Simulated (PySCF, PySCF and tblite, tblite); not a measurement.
# C6H13N: conformers and averaged spectra

Which conformers does C6H13N (`NC1CCCCC1`) populate, and what do their averaged NMR parameters look like?

Computed with tblite 0.8.0 (tight binding) and PySCF 2.14.0 (DFT, with response routines of our own); each step states its level. Atoms count from 0 throughout.

## (1) The starting structure

20 atoms, charge 0, multiplicity 1; geometry from: MMFF94s geometry.

Bonds of the start (Å): C1–C2 1.54, C1–C6 1.53, C1–H9 1.08, C2–C3 1.54, C2–H10 1.09, C2–H11 1.09, C3–C4 1.52, C3–H12 1.08, C3–H13 1.10, C4–C5 1.53, C4–H14 1.10, C4–H15 1.10, C5–C6 1.53, C5–H16 1.10, C5–H17 1.09, C6–H18 1.11, C6–H19 1.09, N0–C1 1.48, N0–H7 1.02, N0–H8 1.02.

## (2) GFN2-xTB relaxation, conformer 1

Job settings and geometry (Å):

```
{"job": {"xc": "GFN2-xTB", "basis": "xTB", "kind": "relax"}, "charge": 0, "multiplicity": 1}
N      2.378500     0.651800     0.558900
C      1.120800     0.332400    -0.145500
C      0.677600    -1.096400     0.220700
C     -0.666800    -1.421200    -0.454900
C     -1.740000    -0.399600    -0.099600
C     -1.290900     1.018800    -0.448500
C      0.048400     1.361800     0.214400
H      2.229600     0.616800     1.572100
H      3.079800    -0.054100     0.349900
H      1.315800     0.378400    -1.209900
H      0.559900    -1.198900     1.303600
H      1.419100    -1.826300    -0.098300
H     -0.536700    -1.469700    -1.524200
H     -0.992200    -2.424100    -0.129200
H     -2.663300    -0.622300    -0.650900
H     -1.979600    -0.457200     0.974400
H     -2.048700     1.740200    -0.122300
H     -1.189100     1.115700    -1.533700
H     -0.096200     1.402700     1.312100
H      0.369000     2.362000    -0.092100
```

The run is started by

```console
$ OMP_NUM_THREADS=1 python ens_run.py task.json out
```

One launch serves the whole session.

Output:

```text
step      E/eV     max force
  0    -609.69842    1.192
  1    -609.73249    0.244
  2    -609.73774    0.198
  3    -609.74426    0.169
  4    -609.74718    0.126
  5    -609.74995    0.115
  6    -609.75209    0.148
  7    -609.75401    0.118
  8    -609.75540    0.093
  9    -609.75682    0.089
 10    -609.75856    0.119
 11    -609.76058    0.145
 12    -609.76242    0.111
 13    -609.76375    0.069
 14    -609.76461    0.069
 15    -609.76521    0.056
 16    -609.76560    0.038
 17    -609.76560    0.038
 18    -609.76574    0.027
 19    -609.76600    0.029
 20    -609.76609    0.032
 21    -609.76628    0.032
 22    -609.76641    0.029
 23    -609.76657    0.026
 24    -609.76671    0.028
 25    -609.76683    0.023
 26    -609.76692    0.020
 27    -609.76700    0.018
 28    -609.76708    0.021
 29    -609.76714    0.016
 30    -609.76718    0.014
 31    -609.76722    0.013
 32    -609.76726    0.019
 33    -609.76730    0.019
 34    -609.76735    0.014
 35    -609.76739    0.013
 36    -609.76743    0.012
 37    -609.76746    0.014
 38    -609.76749    0.011
 39    -609.76752    0.013
 40    -609.76755    0.011
 41    -609.76757    0.010
 42    -609.76758    0.007
 43    -609.76759    0.007
 44    -609.76760    0.008
 45    -609.76761    0.009
 46    -609.76762    0.011
 47    -609.76764    0.010
 48    -609.76766    0.010
 49    -609.76768    0.011
 50    -609.76770    0.011
 51    -609.76771    0.009
 52    -609.76772    0.009
 53    -609.76773    0.008
 54    -609.76774    0.005
 55    -609.76775    0.004
 56    -609.76775    0.004
 57    -609.76775    0.004
```

The energy fell by 0.069 eV, and the atoms moved 0.06 Å (root mean square).

**GFN2-xTB relaxation, conformer 2**

Job settings and geometry (Å):

```
{"job": {"xc": "GFN2-xTB", "basis": "xTB", "kind": "relax"}, "charge": 0, "multiplicity": 1}
N      2.455300    -0.367700    -0.347300
C      1.066600    -0.347700     0.138900
C      0.649300     1.083100     0.455600
C     -0.819800     1.154700     0.892400
C     -1.749500     0.488400    -0.108300
C     -1.322600    -0.940200    -0.433900
C      0.141700    -0.999100    -0.885100
H      3.076000     0.027300     0.365200
H      2.752600    -1.329500    -0.499000
H      1.030900    -0.937400     1.081400
H      0.763600     1.713800    -0.440800
H      1.272400     1.512700     1.237900
H     -0.928800     0.645100     1.880000
H     -1.111400     2.190800     1.047300
H     -2.777700     0.498400     0.270800
H     -1.756200     1.082400    -1.027600
H     -1.961700    -1.351200    -1.210500
H     -1.452900    -1.571600     0.459200
H      0.237600    -0.493200    -1.845200
H      0.429400    -2.048400    -1.034000
```

Output:

```text
step      E/eV     max force
  0    -609.65653    1.056
  1    -609.68666    0.326
  2    -609.69153    0.277
  3    -609.70131    0.298
  4    -609.70689    0.299
  5    -609.71234    0.183
  6    -609.71532    0.158
  7    -609.71755    0.089
  8    -609.71890    0.096
  9    -609.71977    0.060
 10    -609.72041    0.069
 11    -609.72103    0.055
 12    -609.72161    0.052
 13    -609.72210    0.052
 14    -609.72251    0.048
 15    -609.72288    0.041
 16    -609.72323    0.042
 17    -609.72357    0.040
 18    -609.72389    0.046
 19    -609.72418    0.035
 20    -609.72418    0.035
 21    -609.72430    0.023
 22    -609.72443    0.016
 23    -609.72447    0.014
 24    -609.72454    0.018
 25    -609.72459    0.027
 26    -609.72466    0.025
 27    -609.72472    0.021
 28    -609.72477    0.020
 29    -609.72481    0.017
 30    -609.72486    0.020
 31    -609.72491    0.016
 32    -609.72495    0.016
 33    -609.72499    0.015
 34    -609.72502    0.014
 35    -609.72504    0.010
 36    -609.72506    0.008
 37    -609.72507    0.008
 38    -609.72508    0.009
 39    -609.72509    0.008
 40    -609.72510    0.009
 41    -609.72512    0.008
 42    -609.72513    0.007
 43    -609.72514    0.008
 44    -609.72515    0.008
 45    -609.72515    0.007
 46    -609.72516    0.006
 47    -609.72517    0.006
 48    -609.72518    0.005
 49    -609.72518    0.005
 50    -609.72518    0.005
 51    -609.72519    0.005
 52    -609.72519    0.005
 53    -609.72520    0.006
 54    -609.72520    0.007
 55    -609.72521    0.005
 56    -609.72521    0.005
 57    -609.72522    0.005
 58    -609.72522    0.004
 59    -609.72522    0.004
```

The energy fell by 0.069 eV, and the atoms moved 0.05 Å (root mean square).

## (3) GFN2-xTB relaxation, conformer 3

Job settings and geometry (Å):

```
{"job": {"xc": "GFN2-xTB", "basis": "xTB", "kind": "relax"}, "charge": 0, "multiplicity": 1}
N      2.033800    -0.132800     0.650300
C      1.206100     0.111700    -0.553200
C      0.388800    -1.141600    -0.878700
C     -0.771800    -1.371100     0.087400
C     -1.654200    -0.143600     0.249600
C     -0.848100     1.095900     0.612600
C      0.306100     1.337600    -0.369400
H      1.435800    -0.310300     1.460600
H      2.555100     0.710500     0.879900
H      1.897800     0.297800    -1.368200
H      1.018100    -2.029100    -0.921300
H     -0.040700    -1.020700    -1.889100
H     -1.383400    -2.219200    -0.245800
H     -0.371700    -1.667100     1.074600
H     -2.183100     0.049700    -0.700600
H     -2.422900    -0.322700     1.015600
H     -0.449600     0.990100     1.636300
H     -1.502100     1.967800     0.625900
H      0.893200     2.203800    -0.032700
H     -0.112300     1.603900    -1.336700
```

Output:

```text
step      E/eV     max force
  0    -609.64039    1.229
  1    -609.67667    0.250
  2    -609.68245    0.206
  3    -609.68993    0.235
  4    -609.69399    0.203
  5    -609.69701    0.094
  6    -609.69866    0.097
  7    -609.70029    0.103
  8    -609.70173    0.102
  9    -609.70302    0.085
 10    -609.70418    0.094
 11    -609.70552    0.095
 12    -609.70703    0.109
 13    -609.70835    0.082
 14    -609.70915    0.073
 15    -609.70955    0.054
 16    -609.70981    0.043
 17    -609.71002    0.032
 18    -609.71002    0.032
 19    -609.71011    0.030
 20    -609.71025    0.024
 21    -609.71032    0.020
 22    -609.71049    0.026
 23    -609.71060    0.026
 24    -609.71070    0.030
 25    -609.71077    0.027
 26    -609.71085    0.018
 27    -609.71090    0.014
 28    -609.71095    0.016
 29    -609.71099    0.016
 30    -609.71104    0.013
 31    -609.71108    0.014
 32    -609.71111    0.013
 33    -609.71114    0.015
 34    -609.71117    0.016
 35    -609.71121    0.013
 36    -609.71125    0.012
 37    -609.71128    0.010
 38    -609.71130    0.008
 39    -609.71131    0.007
 40    -609.71132    0.007
 41    -609.71133    0.007
 42    -609.71134    0.008
 43    -609.71135    0.006
 44    -609.71136    0.006
 45    -609.71136    0.006
 46    -609.71137    0.006
 47    -609.71138    0.008
 48    -609.71139    0.009
 49    -609.71140    0.009
 50    -609.71141    0.008
 51    -609.71141    0.006
 52    -609.71142    0.007
 53    -609.71143    0.006
 54    -609.71143    0.004
 55    -609.71143    0.004
```

The energy fell by 0.071 eV, and the atoms moved 0.05 Å (root mean square).

**GFN2-xTB relaxation, conformer 4**

Job settings and geometry (Å):

```
{"job": {"xc": "GFN2-xTB", "basis": "xTB", "kind": "relax"}, "charge": 0, "multiplicity": 1}
N      1.537600     0.615100    -1.231200
C      1.232500     0.189300     0.128300
C      0.255600     1.147100     0.804400
C     -1.157500     1.075100     0.189800
C     -1.688900    -0.365100     0.214400
C     -0.727500    -1.334000    -0.471800
C      0.680300    -1.241600     0.131400
H      2.230700     0.003700    -1.640500
H      1.949200     1.545300    -1.212800
H      2.172700     0.196500     0.707500
H      0.610400     2.180600     0.732900
H      0.181800     0.910900     1.873100
H     -1.842000     1.715100     0.775100
H     -1.140200     1.447200    -0.832900
H     -1.858000    -0.673000     1.245500
H     -2.662800    -0.397900    -0.284900
H     -0.679000    -1.115900    -1.540600
H     -1.101900    -2.362500    -0.366600
H      1.354600    -1.915900    -0.399700
H      0.647300    -1.609300     1.175600
```

Output:

```text
step      E/eV     max force
  0    -609.62882    0.681
  1    -609.64756    0.315
  2    -609.65472    0.224
  3    -609.66177    0.255
  4    -609.66810    0.242
  5    -609.67333    0.165
  6    -609.67624    0.117
  7    -609.67811    0.104
  8    -609.67993    0.119
  9    -609.68224    0.140
 10    -609.68506    0.150
 11    -609.68860    0.125
 12    -609.69285    0.163
 13    -609.69694    0.164
 14    -609.69956    0.150
 15    -609.70077    0.100
 16    -609.70142    0.061
 17    -609.70200    0.054
 18    -609.70256    0.055
 19    -609.70296    0.048
 20    -609.70317    0.031
 21    -609.70317    0.031
 22    -609.70324    0.025
 23    -609.70341    0.020
 24    -609.70345    0.019
 25    -609.70364    0.024
 26    -609.70378    0.028
 27    -609.70392    0.028
 28    -609.70402    0.025
 29    -609.70411    0.023
 30    -609.70420    0.027
 31    -609.70428    0.025
 32    -609.70435    0.022
 33    -609.70440    0.016
 34    -609.70444    0.013
 35    -609.70448    0.015
 36    -609.70453    0.016
 37    -609.70458    0.017
 38    -609.70464    0.019
 39    -609.70471    0.021
 40    -609.70477    0.017
 41    -609.70483    0.016
 42    -609.70488    0.014
 43    -609.70493    0.019
 44    -609.70496    0.016
 45    -609.70498    0.009
 46    -609.70500    0.007
 47    -609.70501    0.007
 48    -609.70501    0.006
 49    -609.70502    0.005
 50    -609.70502    0.005
 51    -609.70503    0.005
 52    -609.70503    0.004
```

Gain 0.076 eV; displacement 0.09 Å root mean square.

## (4) Shieldings, conformer 1: B3LYP/pcSseg-1 in chloroform

Job settings and geometry (Å):

```
{"job": {"xc": "B3LYP", "basis": "pcSseg-1", "solvent": "chloroform", "kind": "nmr", "pop": true}, "charge": 0, "multiplicity": 1}
N      2.372396     0.686308     0.519001
C      1.120284     0.308453    -0.119218
C      0.635372    -1.103570     0.243915
C     -0.679001    -1.423650    -0.461201
C     -1.745524    -0.394969    -0.097983
C     -1.271912     1.010419    -0.457175
C      0.042471     1.328313     0.248135
H      2.265520     0.671312     1.528684
H      3.104413     0.026226     0.278552
H      1.295517     0.352734    -1.201605
H      0.492466    -1.163286     1.327180
H      1.396803    -1.837875    -0.034748
H     -0.519470    -1.412787    -1.542097
H     -1.015224    -2.425033    -0.182573
H     -2.675042    -0.621873    -0.624438
H     -1.947420    -0.446089     0.974752
H     -2.029961     1.743109    -0.172620
H     -1.128784     1.078934    -1.537994
H     -0.109541     1.308414     1.330371
H      0.391491     2.325589    -0.021973
```

Output:

```text
coarse grid: 15640 points
cycle   1  E = -291.0652450108  dE =  6.846e-01  |g| = 5.454e-01  |ddm| = 3.861e+00
cycle   2  E = -291.0254560345  dE =  3.979e-02  |g| = 6.897e-01  |ddm| = 1.153e+00
cycle   3  E = -291.1422324938  dE = -1.168e-01  |g| = 4.396e-02  |ddm| = 6.616e-01
cycle   4  E = -291.1426058095  dE = -3.733e-04  |g| = 1.171e-02  |ddm| = 5.295e-02
cycle   5  E = -291.1426278328  dE = -2.202e-05  |g| = 6.421e-03  |ddm| = 1.401e-02
cycle   6  E = -291.1426371408  dE = -9.308e-06  |g| = 5.413e-04  |ddm| = 4.799e-03
final grid: 148080 points
cycle   7  E = -291.2007638092  dE = -5.385e-05  |g| = 8.099e-03  |ddm| = 3.099e-02
cycle   8  E = -291.2007526191  dE =  1.119e-05  |g| = 1.054e-02  |ddm| = 1.647e-02
cycle   9  E = -291.2007803628  dE = -2.774e-05  |g| = 3.820e-04  |ddm| = 9.425e-03
cycle  10  E = -291.2007803907  dE = -2.782e-08  |g| = 1.379e-04  |ddm| = 5.254e-04
cycle  11  E = -291.2007803937  dE = -2.999e-09  |g| = 6.661e-05  |ddm| = 1.460e-04
cycle  12  E = -291.2007803946  dE = -8.926e-10  |g| = 6.568e-06  |ddm| = 5.154e-05
converged SCF energy = -291.2007803946

GIAO shielding tensors (ppm)
atom      isotropic    diamagn.    paramagn.     s11        s22        s33       span
  0 N      205.793     315.581    -109.788    169.878    199.876    247.625     77.747
  1 C      123.948     244.982    -121.035    108.515    119.513    143.814     35.298
  2 C      134.687     248.185    -113.499    121.284    129.072    153.704     32.420
  3 C      150.850     247.307     -96.457    147.482    147.872    157.197      9.716
  4 C      150.397     246.947     -96.549    145.209    150.742    155.240     10.030
  5 C      150.196     246.696     -96.500    147.261    148.691    154.636      7.374
  6 C      140.963     246.742    -105.779    132.600    136.140    154.148     21.549
  7 H       31.330      32.008      -0.679     25.510     29.397     39.081     13.571
  8 H       30.692      30.871      -0.179     24.166     27.541     40.367     16.201
  9 H       29.467      32.308      -2.841     25.366     30.134     32.901      7.535
 10 H       30.900      32.712      -1.812     27.990     30.093     34.617      6.627
 11 H       29.952      31.701      -1.749     25.842     29.275     34.739      8.897
 12 H       30.523      31.450      -0.927     26.943     28.707     35.919      8.975
 13 H       30.043      29.749       0.294     25.082     28.202     36.846     11.764
 14 H       30.134      29.237       0.897     25.617     28.022     36.763     11.145
 15 H       30.734      31.170      -0.435     27.493     28.497     36.213      8.720
 16 H       29.962      29.419       0.543     25.036     28.062     36.788     11.751
 17 H       30.484      31.106      -0.623     26.931     28.547     35.974      9.043
 18 H       30.934      32.259      -1.325     27.807     30.152     34.844      7.037
 19 H       29.826      30.424      -0.598     25.413     28.858     35.206      9.794
```

Run time: 17 s. Hardware: 1 thread of AMD EPYC 9R45, shared host; peak memory 0.99 GiB.

In short: HOMO -6.37 eV, LUMO 1.37 eV; dipole 1.51 D.

## (5) Shieldings, conformer 2: B3LYP/pcSseg-1 in chloroform

Job settings and geometry (Å):

```
{"job": {"xc": "B3LYP", "basis": "pcSseg-1", "solvent": "chloroform", "kind": "nmr", "pop": false}, "charge": 0, "multiplicity": 1}
N      2.424227    -0.355654    -0.350702
C      1.064592    -0.365094     0.173650
C      0.630686     1.074574     0.452844
C     -0.822783     1.129846     0.911011
C     -1.737887     0.502856    -0.135821
C     -1.317369    -0.937633    -0.409118
C      0.136239    -0.992771    -0.867047
H      3.061037     0.052953     0.325017
H      2.736900    -1.301935    -0.540207
H      0.979523    -0.945167     1.113985
H      0.755698     1.652292    -0.464332
H      1.280453     1.511171     1.215352
H     -0.927001     0.586865     1.853899
H     -1.113230     2.167349     1.088823
H     -2.773629     0.530159     0.209615
H     -1.676261     1.079271    -1.061406
H     -1.961177    -1.376770    -1.174081
H     -1.432845    -1.527224     0.504034
H      0.254076    -0.445218    -1.803475
H      0.433602    -2.029193    -1.045079
```

Output:

```text
coarse grid: 15640 points
cycle   1  E = -291.0647642226  dE =  6.898e-01  |g| = 5.476e-01  |ddm| = 3.878e+00
cycle   2  E = -291.0208487288  dE =  4.392e-02  |g| = 7.038e-01  |ddm| = 1.138e+00
cycle   3  E = -291.1421728779  dE = -1.213e-01  |g| = 4.179e-02  |ddm| = 6.603e-01
cycle   4  E = -291.1425049495  dE = -3.321e-04  |g| = 1.167e-02  |ddm| = 4.951e-02
cycle   5  E = -291.1425270055  dE = -2.206e-05  |g| = 6.462e-03  |ddm| = 1.435e-02
cycle   6  E = -291.1425366468  dE = -9.641e-06  |g| = 4.937e-04  |ddm| = 5.145e-03
final grid: 148080 points
cycle   7  E = -291.2006462911  dE = -7.397e-05  |g| = 7.687e-03  |ddm| = 4.504e-02
cycle   8  E = -291.2006371320  dE =  9.159e-06  |g| = 9.824e-03  |ddm| = 1.492e-02
cycle   9  E = -291.2006611771  dE = -2.405e-05  |g| = 4.905e-04  |ddm| = 8.573e-03
cycle  10  E = -291.2006612275  dE = -5.037e-08  |g| = 1.108e-04  |ddm| = 6.760e-04
cycle  11  E = -291.2006612292  dE = -1.720e-09  |g| = 6.807e-05  |ddm| = 1.288e-04
cycle  12  E = -291.2006612302  dE = -9.868e-10  |g| = 5.944e-06  |ddm| = 5.182e-05
converged SCF energy = -291.2006612302

GIAO shielding tensors (ppm)
atom      isotropic    diamagn.    paramagn.     s11        s22        s33       span
  0 N      207.968     313.363    -105.395    159.957    215.464    248.483     88.526
  1 C      124.251     245.012    -120.762    110.522    118.695    143.534     33.012
  2 C      140.968     247.013    -106.045    127.756    140.782    154.366     26.610
  3 C      151.958     246.807     -94.848    147.295    150.347    158.232     10.937
  4 C      150.656     246.610     -95.954    146.091    151.035    154.843      8.751
  5 C      151.952     246.807     -94.855    147.287    150.341    158.228     10.941
  6 C      140.971     247.009    -106.038    127.762    140.771    154.379     26.618
  7 H       30.839      30.533       0.306     23.882     28.270     40.364     16.481
  8 H       30.835      30.531       0.304     23.879     28.266     40.360     16.481
  9 H       28.844      32.749      -3.905     24.180     29.718     32.634      8.454
 10 H       30.785      31.748      -0.964     27.787     29.756     34.811      7.024
 11 H       30.055      31.158      -1.102     25.492     29.361     35.313      9.820
 12 H       30.513      31.273      -0.760     26.971     28.569     35.998      9.027
 13 H       30.048      29.432       0.616     25.081     28.163     36.900     11.819
 14 H       30.119      29.101       1.018     25.493     28.060     36.804     11.311
 15 H       30.681      30.832      -0.151     27.368     28.504     36.171      8.803
 16 H       30.047      29.432       0.615     25.081     28.162     36.899     11.818
 17 H       30.512      31.273      -0.761     26.970     28.568     35.997      9.027
 18 H       30.784      31.748      -0.964     27.786     29.756     34.810      7.024
 19 H       30.054      31.158      -1.104     25.490     29.360     35.312      9.822
```

It took 15 s on 1 thread of AMD EPYC 9R45, shared host; peak memory 0.92 GiB.

Key values: HOMO -6.48 eV, LUMO 1.29 eV; dipole 1.50 D.

[end of part 1 of 2]
